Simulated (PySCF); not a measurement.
**C6H6NS+: a tour of settings**

Aim: see how C6H6NS+ (`C#Cc1c[n+](C)cs1`) answers to the choice of functional, basis, grid and SCF options, and what happens with inputs that are wrong on purpose.

The runs use PySCF 2.14.0, with density-fitted response routines of our own; the level of theory stands in each step. All values are computed, except where a source is named. Atoms are numbered from 0 throughout.

## Step 1: Starting geometry

14 atoms, charge 1, multiplicity 1; geometry from: GFN2-xTB.

Bonds of the start (Å): C0–C1 1.20, C1–C2 1.40, C2–C3 1.37, C3–N4 1.36, N4–C5 1.44, N4–C6 1.32, C6–S7 1.69, S7–C2 1.74, C0–H8 1.05, C3–H9 1.07, C5–H10 1.09, C5–H11 1.09, C5–H12 1.09, C6–H13 1.07.

## Step 2: Ultraviolet spectrum: PBE0/def2-SVPD

Job settings and geometry (Å):

```
{"job": {"kind": "uv", "xc": "PBE0", "basis": "def2-SVPD", "nstates": 3, "ntriplets": 0, "tda": true}, "charge": 1, "multiplicity": 1}
C      3.804070     0.084675    -0.002506
C      2.610591     0.202105     0.088236
C      1.228811     0.369964     0.211350
C      0.239118    -0.434411    -0.278013
N     -1.009975     0.009340     0.017915
C     -2.196593    -0.692224    -0.403355
C     -1.014809     1.129089     0.719513
S      0.529806     1.719480     1.067336
H      4.844940    -0.034897    -0.093251
H      0.385088    -1.335445    -0.845801
H     -2.205604    -1.697286     0.021295
H     -2.212678    -0.777650    -1.490896
H     -3.085809    -0.159436    -0.074118
H     -1.917635     1.616225     1.040128
```

Level: TDA PBE0/def2-SVPD, vertical, gas phase, core orbitals frozen in the response.

The run is started by

```bash
OMP_NUM_THREADS=1 python probes_run.py task.json out
```

One launch serves the whole session: the jobs run in the order shown.

The program printed:

```text
coarse grid: 12928 points
cycle   1  E = -683.9403330368  dE =  1.813e+00  |g| = 4.377e-01  |ddm| = 1.596e+01
cycle   2  E = -683.8247633654  dE =  1.156e-01  |g| = 7.569e-01  |ddm| = 3.455e+00
cycle   3  E = -683.9952279291  dE = -1.705e-01  |g| = 1.091e-01  |ddm| = 1.958e+00
cycle   4  E = -683.9971952401  dE = -1.967e-03  |g| = 7.362e-02  |ddm| = 3.272e-01
cycle   5  E = -683.9983836408  dE = -1.188e-03  |g| = 2.423e-02  |ddm| = 1.491e-01
cycle   6  E = -683.9985248564  dE = -1.412e-04  |g| = 6.960e-03  |ddm| = 6.369e-02
cycle   7  E = -683.9985380462  dE = -1.319e-05  |g| = 9.570e-04  |ddm| = 2.235e-02
cycle   8  E = -683.9985382188  dE = -1.726e-07  |g| = 5.419e-04  |ddm| = 2.852e-03
final grid: 122224 points
cycle   9  E = -684.0748421558  dE = -2.325e-05  |g| = 9.473e-03  |ddm| = 1.685e-01
cycle  10  E = -684.0748020517  dE =  4.010e-05  |g| = 1.528e-02  |ddm| = 5.339e-02
cycle  11  E = -684.0748656371  dE = -6.359e-05  |g| = 2.208e-03  |ddm| = 3.625e-02
cycle  12  E = -684.0748668590  dE = -1.222e-06  |g| = 3.797e-04  |ddm| = 4.893e-03
cycle  13  E = -684.0748668964  dE = -3.746e-08  |g| = 1.154e-04  |ddm| = 1.154e-03
cycle  14  E = -684.0748668990  dE = -2.559e-09  |g| = 5.436e-05  |ddm| = 3.415e-04
cycle  15  E = -684.0748668997  dE = -6.787e-10  |g| = 2.457e-05  |ddm| = 1.486e-04
converged SCF energy = -684.0748668997

Static polarisability (au): isotropic 90.641, principal 51.875 84.586 135.462

Singlet excitations
state   eV       nm        f      main configurations
  1   4.5241    274.1   0.18245   H->L 0.91
  2   4.5836    270.5   0.00021   H-1->L 0.93
  3   5.5154    224.8   0.00051   H->L+2 0.91
```

It took 24 s on 1 thread of Arm Neoverse V2, shared host; peak memory 0.85 GiB.

Frontier orbitals and where they lie:

```
orbital      eV                      atoms
 HOMO−3  -14.38  C2 22 %, C1 19 %, N4 16 %
 HOMO−2  -13.48  S7 43 %, C6 13 %, C3 12 %
 HOMO−1  -12.58   C1 43 %, C0 41 %, C2 6 %
   HOMO  -11.75  C0 29 %, C1 25 %, C3 14 %
   LUMO   -6.69  C6 29 %, S7 26 %, N4 14 %
 LUMO+1   -5.36  C3 28 %, N4 17 %, C2 15 %
 LUMO+2   -4.79   S7 53 %, C2 16 %, C6 9 %
```

With each of the 3 states as a Gaussian band of 0.4 eV half-width at 1/e, the curve within the window shown has maxima at 274 nm (ε 7,400) L/(mol cm). Beyond the last state computed it falls off for lack of states. The curve at chosen wavelengths:

(nm, ε (L/mol/cm)): (213, 12), (217, 18), (221, 25), (225, 39), (229, 74), (233, 162), (237, 350), (242, 817), (246, 1444), (250, 2316), (254, 3392), (258, 4568), (262, 5696), (266, 6618), (270, 7206), (274, 7395), (278, 7188), (282, 6647), (286, 5873), (291, 4745), (295, 3835), (299, 2995), (303, 2267), (307, 1667), (311, 1195), (315, 836)

Further results of this job:

```
           property  computed
polarisability (Å³)     13.43
 HOMO–LUMO gap (eV)      5.06
      −ε(HOMO) (eV)     11.75
```

## Step 3: J couplings: OPBE/3-21G

The job, as its differences from that of step 2:

```diff
@@ -1,2 +1,2 @@
-{"job": {"kind": "uv", "xc": "PBE0", "basis": "def2-SVPD", "nstates": 3, "ntriplets": 0, "tda": true}, "charge": 1, "multiplicity": 1}
+{"job": {"kind": "j", "xc": "OPBE", "basis": "3-21G", "scf": {"aux": "def2-qzvpp-jkfit", "level_shift": 0.3}}, "charge": 1, "multiplicity": 1}
 C      3.804070     0.084675    -0.002506
```

Method: OPBE/3-21G indirect spin-spin coupling, non-relativistic, gas phase.

The program printed:

```text
final grid: 122224 points
cycle   1  E = -681.0404292841  dE =  1.311e+00  |g| = 5.540e-01  |ddm| = 4.498e+00
cycle   2  E = -681.0871581773  dE = -4.673e-02  |g| = 5.066e-01  |ddm| = 2.436e+00
cycle   3  E = -681.1405631787  dE = -5.341e-02  |g| = 1.690e-01  |ddm| = 5.123e-01
cycle   4  E = -681.1484983945  dE = -7.935e-03  |g| = 6.182e-02  |ddm| = 3.758e-01
cycle   5  E = -681.1496349991  dE = -1.137e-03  |g| = 1.350e-02  |ddm| = 1.076e-01
cycle   6  E = -681.1497105911  dE = -7.559e-05  |g| = 5.111e-03  |ddm| = 2.484e-02
cycle   7  E = -681.1497225332  dE = -1.194e-05  |g| = 1.795e-03  |ddm| = 9.471e-03
cycle   8  E = -681.1497242079  dE = -1.675e-06  |g| = 1.100e-03  |ddm| = 4.474e-03
cycle   9  E = -681.1497247001  dE = -4.922e-07  |g| = 4.463e-04  |ddm| = 1.670e-03
cycle  10  E = -681.1497248189  dE = -1.188e-07  |g| = 2.476e-04  |ddm| = 8.295e-04
cycle  11  E = -681.1497248531  dE = -3.420e-08  |g| = 1.272e-04  |ddm| = 4.517e-04
cycle  12  E = -681.1497248627  dE = -9.586e-09  |g| = 8.255e-05  |ddm| = 1.944e-04
cycle  13  E = -681.1497248665  dE = -3.790e-09  |g| = 4.542e-05  |ddm| = 1.099e-04
cycle  14  E = -681.1497248676  dE = -1.141e-09  |g| = 2.843e-05  |ddm| = 6.153e-05
cycle  15  E = -681.1497248680  dE = -3.988e-10  |g| = 1.653e-05  |ddm| = 3.474e-05
level shift removed, Fock matrix diagonalised once more
converged SCF energy = -681.1497248680

Indirect spin-spin couplings (Hz)
  i      j    bonds     total        FC       PSO       DSO        SD
  0 C    1 C    1    135.332   131.620     3.590     0.121         -
  0 C    2 C    2      3.499     3.372     0.233    -0.106         -
  0 C    3 C    3      4.356     4.940    -0.525    -0.059         -
  0 C    4 N    4      0.274     0.250    -0.069     0.027     0.066
  0 C    6 C    4      1.176     0.962     0.292    -0.079         -
  0 C    7 S    3      0.286     1.405    -1.103    -0.015         -
  0 C    8 H    1    170.823   171.467    -1.167     0.523         -
  0 C    9 H    4     -1.450    -1.280    -0.028    -0.142         -
  0 C   10 H    6     -0.306    -0.216     0.065    -0.155         -
  0 C   11 H    6     -0.298    -0.208     0.065    -0.155         -
  0 C   13 H    5     -0.317    -0.201     0.197    -0.313         -
  1 C    2 C    1     81.637    83.239    -1.928     0.326         -
  1 C    3 C    2     -1.680    -1.697    -0.002     0.019         -
  1 C    4 N    3     -2.190    -2.191     0.005     0.022    -0.026
  1 C    6 C    3      0.896     1.047    -0.077    -0.073         -
  1 C    7 S    2      2.007     2.186    -0.183     0.004         -
  1 C    8 H    2     22.573    20.616     3.085    -1.128         -
  1 C    9 H    3      2.859     2.783     0.012     0.064         -
  1 C   12 H    5      0.157     0.303     0.101    -0.247         -
  1 C   13 H    4      0.682     0.957     0.106    -0.381         -
  2 C    3 C    1     58.875    63.127    -4.588     0.336         -
  2 C    4 N    2     -1.412    -1.609     0.111    -0.024     0.110
  2 C    5 C    3      2.192     2.249     0.019    -0.077         -
  2 C    6 C    2      3.446     3.896    -0.503     0.053         -
  2 C    7 S    1    -11.014    -7.038    -4.037     0.061         -
  2 C    8 H    3      4.999     5.310     0.083    -0.394         -
  2 C    9 H    2      1.394     2.260    -0.640    -0.226         -
  2 C   10 H    4     -0.962    -0.837     0.093    -0.218         -
  2 C   11 H    4     -0.939    -0.816     0.094    -0.217         -
  2 C   12 H    4      0.270     0.515     0.088    -0.333         -
  2 C   13 H    3      3.407     3.916    -0.002    -0.507         -
  3 C    4 N    1    -12.454   -14.297     2.143    -0.144    -0.157
  3 C    5 C    2      1.194     1.414    -0.200    -0.020         -
  3 C    6 C    2      0.563     0.662    -0.108     0.009         -
  3 C    7 S    2     -0.232     0.269    -0.501    -0.000         -
  3 C    8 H    4     -3.120    -2.735    -0.148    -0.238         -
  3 C    9 H    1    137.215   135.938     0.110     1.167         -
  3 C   10 H    3      1.533     1.641    -0.126     0.018         -
  3 C   11 H    3      1.600     1.703    -0.131     0.027         -
  3 C   12 H    3      5.332     5.733     0.091    -0.492         -
  3 C   13 H    3      3.962     4.494     0.058    -0.590         -
  4 N    5 C    1     -6.846    -6.499     0.084    -0.119    -0.312
  4 N    6 C    1    -11.252   -13.678     3.095    -0.144    -0.524
  4 N    7 S    2      0.763     0.588     0.561    -0.001    -0.385
  4 N    8 H    5     -0.259    -0.309    -0.029     0.093    -0.014
  4 N    9 H    2     -1.760    -2.162     0.332     0.067     0.004
  4 N   10 H    2      1.909     2.004    -0.077    -0.009    -0.009
  4 N   11 H    2      1.876     1.970    -0.075    -0.009    -0.010
  4 N   12 H    2      1.342     1.345     0.002    -0.002    -0.004
  4 N   13 H    2     -0.007    -0.642     0.500     0.093     0.041
  5 C    6 C    2      0.433     0.705    -0.242    -0.030         -
  5 C    7 S    3     -0.641    -0.331    -0.285    -0.025         -
  5 C    8 H    6     -0.185    -0.061     0.055    -0.180         -
  5 C    9 H    3      1.754     1.748    -0.028     0.033         -
  5 C   10 H    1    104.234   102.976     0.486     0.772         -
  5 C   11 H    1    104.351   103.094     0.484     0.773         -
  5 C   12 H    1    102.912   101.651     0.474     0.786         -
  5 C   13 H    3      2.150     2.218    -0.057    -0.010         -
  6 C    7 S    1    -16.311   -10.312    -6.055     0.057         -
  6 C    8 H    5     -0.747    -0.592     0.112    -0.267         -
  6 C    9 H    3      5.833     6.269     0.142    -0.578         -
  6 C   10 H    3      4.113     4.419     0.035    -0.341         -
  6 C   11 H    3      4.202     4.513     0.040    -0.350         -
  6 C   12 H    3      3.889     3.953    -0.246     0.182         -
  6 C   13 H    1    145.109   143.942    -0.019     1.186         -
  7 S    8 H    4     -1.208    -0.801    -0.340    -0.067         -
  7 S    9 H    3      0.360     0.629    -0.123    -0.145         -
  7 S   12 H    4     -0.168     0.006    -0.098    -0.076         -
  7 S   13 H    2      4.110     5.294    -1.103    -0.080         -
  8 H    9 H    5      0.251     0.829     0.122    -0.700         -
  8 H   10 H    7     -0.256     0.138     0.170    -0.565         -
  8 H   11 H    7     -0.259     0.133     0.169    -0.562         -
  8 H   12 H    7     -0.496     0.012     0.240    -0.748         -
  8 H   13 H    6     -0.501     0.204     0.309    -1.014         -
  9 H   12 H    4     -1.129    -0.054     0.682    -1.757         -
  9 H   13 H    4     -0.592     0.865     0.773    -2.230         -
 10 H   11 H    2    -17.205   -15.912     1.053    -2.346         -
 10 H   12 H    2    -15.809   -14.408     0.996    -2.396         -
 10 H   13 H    4     -2.033    -1.289     0.395    -1.139         -
 11 H   12 H    2    -15.753   -14.345     0.995    -2.404         -
 11 H   13 H    4     -2.014    -1.246     0.412    -1.180         -
 12 H   13 H    4      0.571    -0.449    -0.738     1.758         -
```

Wall time 13 s (1 thread of Arm Neoverse V2, shared host).

The basis is not made for couplings: without tight functions at the nuclei these values are rough.

Couplings of 1 Hz or more, nine at most for each number of bonds, with means over like pairs (isotopes 13C, 1H, 15N, 33S):

```
   pair  bonds  J (Hz)  Fermi contact (Hz)  dihedral (°)
  C0–H8      1   170.8               171.5             –
 C6–H13      1   145.1               143.9             –
  C3–H9      1   137.2               135.9             –
  C0–C1      1   135.3               131.6             –
 C5–H10      1   103.8               102.6             –
  C1–C2      1    81.6                83.2             –
  C2–C3      1    58.9                63.1             –
  C6–S7      1   -16.3               -10.3             –
  C3–N4      1   -12.5               -14.3             –
  C1–H8      2    22.6                20.6             –
H10–H11      2   -16.3               -14.9             –
 S7–H13      2     4.1                 5.3             –
  C0–C2      2     3.5                 3.4             –
  C2–C6      2     3.4                 3.9             –
  C1–S7      2     2.0                 2.2             –
  N4–H9      2    -1.8                -2.2             –
 N4–H10      2     1.7                 1.8             –
  C1–C3      2    -1.7                -1.7             –
  C6–H9      3     5.8                 6.3          -180
  C2–H8      3     5.0                 5.3             –
  C0–C3      3     4.4                 4.9             –
 C6–H10      3     4.1                 4.3             –
 C3–H13      3     4.0                 4.5          -180
 C2–H13      3     3.4                 3.9           180
  C1–H9      3     2.9                 2.8             0
 C3–H10      3     2.8                 3.0             –
  C2–C5      3     2.2                 2.2          -180
  C3–H8      4    -3.1                -2.7             –
  C0–H9      4    -1.4                -1.3             –
  S7–H8      4    -1.2                -0.8             –
  C0–C6      4     1.2                 1.0             –
H10–H13      4    -1.2                -1.0             –
```

The spin-dipole term was solved for some atoms only; pairs without it lack that part.

The response was solved for the nuclei of C, H, N alone, so couplings that need other nuclei can be missing.

Quadrupole couplings from the field gradients of the same density:

```
atom  isotope  eQq/h (MHz)     η
  S7      33S        -24.2  0.80
  N4      14N       -1.646  0.20
```

(Part 1 of 2 ends here.)
